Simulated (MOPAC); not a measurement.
# PM6-DH+ run of C6H11Cl (chlorocyclohexane)

Aim: the vertical ionisation energy of C6H11Cl (chlorocyclohexane) at PM6-DH+, from 2 runs. 

The results are computed with MOPAC 23.2.5.

9 further runs of the same task are left out: 9 set aside as unsound or not needed.

## 1. Starting point

C6H11Cl has 18 atoms, charge 0, and is taken as a singlet. As SMILES, `ClC1CCCCC1`. Geometry: optimised at PM6-DH+. This is one conformer, not always the lowest.

Some bond lengths: Cl1–C2 1.820 Å, C2–C3 1.527 Å, C3–C4 1.534 Å, C4–C5 1.535 Å, C5–C6 1.535 Å, C2–C7 1.527 Å, C6–C7 1.534 Å, C2–H8 1.114 Å, C3–H9 1.109 Å, C3–H10 1.108 Å, C4–H11 1.110 Å, C4–H12 1.105 Å, C5–H13 1.106 Å, C5–H14 1.106 Å, C6–H15 1.110 Å, C6–H16 1.105 Å. Some angles: Cl1–C2–C3 108.1°, Cl1–C2–C7 108.1°, C3–C2–C7 113.4°, C2–C3–C4 112.1°, C3–C4–C5 111.4°, C4–C5–C6 110.9°, C5–C6–C7 111.4°, C2–C7–C6 112.1°, Cl1–C2–H8 104.7°, C3–C2–H8 111.0°.

## 2. The harmonic vibrations at PM6-DH+

The input, mol.mop:

```
PM6-DH+ FORCE SINGLET THERMO(298,398,100) THREADS=1 AUX(PRECISION=6)

ClC1CCCCC1
Cl    -0.688734 +1    -2.445685 +1     0.297075 +1
C      0.319530 +1    -1.074034 +1     0.942014 +1
C      1.322665 +1    -0.673872 +1    -0.137252 +1
C      0.641292 +1    -0.005291 +1    -1.338508 +1
C     -0.238089 +1     1.172656 +1    -0.898127 +1
C     -1.283397 +1     0.720195 +1     0.130182 +1
C     -0.621827 +1     0.058154 +1     1.346042 +1
H      0.838698 +1    -1.498079 +1     1.831927 +1
H      2.068286 +1     0.017789 +1     0.305218 +1
H      1.893049 +1    -1.561438 +1    -0.477165 +1
H      0.021771 +1    -0.753609 +1    -1.874649 +1
H      1.404411 +1     0.336923 +1    -2.061188 +1
H     -0.743222 +1     1.613750 +1    -1.777782 +1
H      0.390837 +1     1.976446 +1    -0.470974 +1
H     -1.986354 +1     0.003703 +1    -0.342755 +1
H     -1.894962 +1     1.580922 +1     0.457185 +1
H     -0.047732 +1     0.814008 +1     1.919835 +1
H     -1.402125 +1    -0.321231 +1     2.035858 +1
```

Launch:

```console
$ mopac mol.mop
```

mol.out:

```text
MOPAC v23.2.5
PM6-DH+ CALCULATION RESULTS
[...]
           Empirical Formula: C6 H11 Cl  =    18 atoms
      MOLECULAR POINT GROUP   :   Cs
[...]
 DIPOLE           X         Y         Z       TOTAL
 POINT-CHG.     2.596     0.232     0.430     2.642
 HYBRID        -0.136    -0.032    -0.059     0.152
 SUM            2.460     0.200     0.371     2.496
          GRADIENT NORM =   0.03919
[...]
          ZERO POINT ENERGY      93.655 KCAL/MOL
[...]
 FREQUENCY           116.92         C  4 -- C  5         +13.1% (388.4%)      0.0%
[...]
 FREQUENCY           178.16         C  3 -- C  4         +12.2% (259.5%)      0.0%
[...]
 FREQUENCY          2740.74         C  3 -- H 10         +23.5% ( 47.8%)     96.7%
[...]
 FREQUENCY          2742.14         C  6 -- H 16         +23.6% ( 47.9%)     97.0%
[...]
 FREQUENCY          2742.27         C  4 -- H 12         +22.2% ( 46.5%)     98.0%
[...]
 FREQUENCY          2746.68         C  5 -- H 14         +40.1% ( 62.4%)     97.3%
[...]
   TEMP. (K)   PARTITION FUNCTION   H.O.F.    ENTHALPY  HEAT CAPACITY ENTROPY
                                   KCAL/MOL   CAL/MOLE    CAL/K/MOL  CAL/K/MOL
 298.00  VIB.     0.1355D+02                  2481.5952    20.5580    13.5064
         ROT.     0.2962D+06                   888.2803     2.9808    28.0172
         INT.     0.4013D+07                  3369.8755    23.5388    41.5236
         TRA.     0.1249D+28                  1480.4672     4.9680    40.2244
         TOT.                      -41.414    4850.3427    28.5068    81.7480
 298.00  VIB.     0.1355D+02                  2481.5952    20.5580    13.5064
         ROT.     0.2962D+06                   888.2803     2.9808    28.0172
[...]
           FORCE CONSTANT IN CARTESIAN COORDINATES (Millidynes/A)
    ATOM   CHEMICAL       X               Y               Z
   NUMBER   SYMBOL  FORCE CONSTANT  FORCE CONSTANT  FORCE CONSTANT
      1      Cl        3.546205        0.504276        0.447053
      2       C        4.644583        7.280117        7.019197
      3       C        6.710212        7.261471        7.154889
      4       C        6.611453        7.096317        7.261512
      5       C        6.749606        7.213454        7.080213
      6       C        6.611337        7.232130        7.125814
      7       C        6.710296        7.070757        7.345520
      8       H        0.952452        1.458685        3.120877
      9       H        3.953203        0.734518        0.784254
     10       H        1.196355        1.657354        2.675300
[...]
 * JOB ENDED NORMALLY *
[...]
```

Wall time 0.68 s (1 thread of Arm Neoverse N1, shared host).

## 3. The doublet cation: a single-point energy at PM6-DH+

The input, input.mop:

```
PM6-DH+ UHF 1SCF DISP CHARGE=1 DOUBLET AUX(PRECISION=9) THREADS=1


Cl    -0.688734 1    -2.445685 1     0.297075 1
C      0.319530 1    -1.074034 1     0.942014 1
C      1.322665 1    -0.673872 1    -0.137252 1
C      0.641292 1    -0.005291 1    -1.338508 1
C     -0.238089 1     1.172656 1    -0.898127 1
C     -1.283397 1     0.720195 1     0.130182 1
C     -0.621827 1     0.058154 1     1.346042 1
H      0.838698 1    -1.498079 1     1.831927 1
H      2.068286 1     0.017789 1     0.305218 1
H      1.893049 1    -1.561438 1    -0.477165 1
H      0.021771 1    -0.753609 1    -1.874649 1
H      1.404411 1     0.336923 1    -2.061188 1
H     -0.743222 1     1.613750 1    -1.777782 1
H      0.390837 1     1.976446 1    -0.470974 1
H     -1.986354 1     0.003703 1    -0.342755 1
H     -1.894962 1     1.580922 1     0.457185 1
H     -0.047732 1     0.814008 1     1.919835 1
H     -1.402125 1    -0.321231 1     2.035858 1
```

Launch:

```console
$ mopac input.mop
```

input.out:

```text
MOPAC v23.2.5
PM6-DH+ CALCULATION RESULTS
[...]
           Empirical Formula: C6 H11 Cl  =    18 atoms
      MOLECULAR POINT GROUP   :   Cs
[...]
     SCF FIELD WAS ACHIEVED
[...]
                              SUM =        190.51088 KCAL/MOL = FINAL HEAT OF FORMATION
          TOTAL ENERGY            =      -1130.08098 EV
          ELECTRONIC ENERGY       =      -5516.12640 EV
          CORE-CORE REPULSION     =       4386.04542 EV
          COSMO AREA              =        147.44 SQUARE ANGSTROMS
          COSMO VOLUME            =        149.11 CUBIC ANGSTROMS
          IONIZATION POTENTIAL    =         15.480079 EV
          ALPHA SOMO LUMO (EV)    =        -15.498 -5.506
          BETA  SOMO LUMO (EV)    =        -15.480 -9.713
          NO. OF ALPHA ELECTRONS  =         21
          NO. OF BETA  ELECTRONS  =         20
          MOLECULAR WEIGHT        =        118.6059         POINT GROUP:  Cs
[...]
                             CARTESIAN COORDINATES
   1   Cl       -0.688734000    -2.445685000     0.297075000
   2    C        0.319530000    -1.074034000     0.942014000
   3    C        1.322665000    -0.673872000    -0.137252000
   4    C        0.641292000    -0.005291000    -1.338508000
   5    C       -0.238089000     1.172656000    -0.898127000
   6    C       -1.283397000     0.720195000     0.130182000
   7    C       -0.621827000     0.058154000     1.346042000
   8    H        0.838698000    -1.498079000     1.831927000
   9    H        2.068286000     0.017789000     0.305218000
  10    H        1.893049000    -1.561438000    -0.477165000
  11    H        0.021771000    -0.753609000    -1.874649000
  12    H        1.404411000     0.336923000    -2.061188000
  13    H       -0.743222000     1.613750000    -1.777782000
[...]
              NET ATOMIC CHARGES AND DIPOLE CONTRIBUTIONS
  ATOM NO.   TYPE          CHARGE      No. of ELECS.   s-Pop       p-Pop       d-Pop
    1         Cl           0.542170        6.4578     1.98946     4.45917     0.00919
    2          C          -0.054486        4.0545     1.16426     2.89023
    3          C          -0.302340        4.3023     1.09925     3.20309
    4          C          -0.245840        4.2458     1.08945     3.15639
    5          C          -0.263695        4.2637     1.08894     3.17475
    6          C          -0.245863        4.2459     1.08945     3.15641
    7          C          -0.302382        4.3024     1.09924     3.20314
    8          H           0.211223        0.7888     0.78878
    9          H           0.196098        0.8039     0.80390
   10          H           0.168469        0.8315     0.83153
   11          H           0.133963        0.8660     0.86604
   12          H           0.169851        0.8301     0.83015
[...]
 DIPOLE           X         Y         Z       TOTAL
 POINT-CHG.     0.264    -2.582     1.621     3.060
 HYBRID        -0.049    -0.510     0.188     0.546
 SUM            0.215    -3.092     1.808     3.589
[...]
                    (S**2)  =    0.754507
[...]
 * JOB ENDED NORMALLY *
[...]
```

Wall time 0.16 s (1 thread of Arm Neoverse N1, shared host).

## 4. Summary of results

At PM6-DH+:

| quantity | value |
| --- | --- |
| run 2, PM6-DH+: heat of formation | -41.4 kcal/mol |
| run 2, PM6-DH+: lowest harmonic wavenumber | 117 cm⁻¹ |
| run 2, PM6-DH+: highest harmonic wavenumber | 2747 cm⁻¹ |
| run 2, PM6-DH+: zero-point energy | 391.9 kJ/mol |
| doublet cation: total energy | -41.52971 Eh |
| doublet cation: HOMO energy (over α and β) | -15.48 eV |
| doublet cation: LUMO energy (over α and β) | -9.71 eV |
| doublet cation: dispersion energy | -6.38 kJ/mol |
| doublet cation: heat of formation | 190.5 kcal/mol |
| doublet cation: ⟨S²⟩ | 0.755 |
| vertical ionisation energy (to the doublet cation) | 10.057 eV |

What this shows: Removing an electron at fixed nuclei costs 10.06 eV (232 kcal/mol). All 48 modes (run 2, PM6-DH+) are real, so the shape is a minimum at this level.
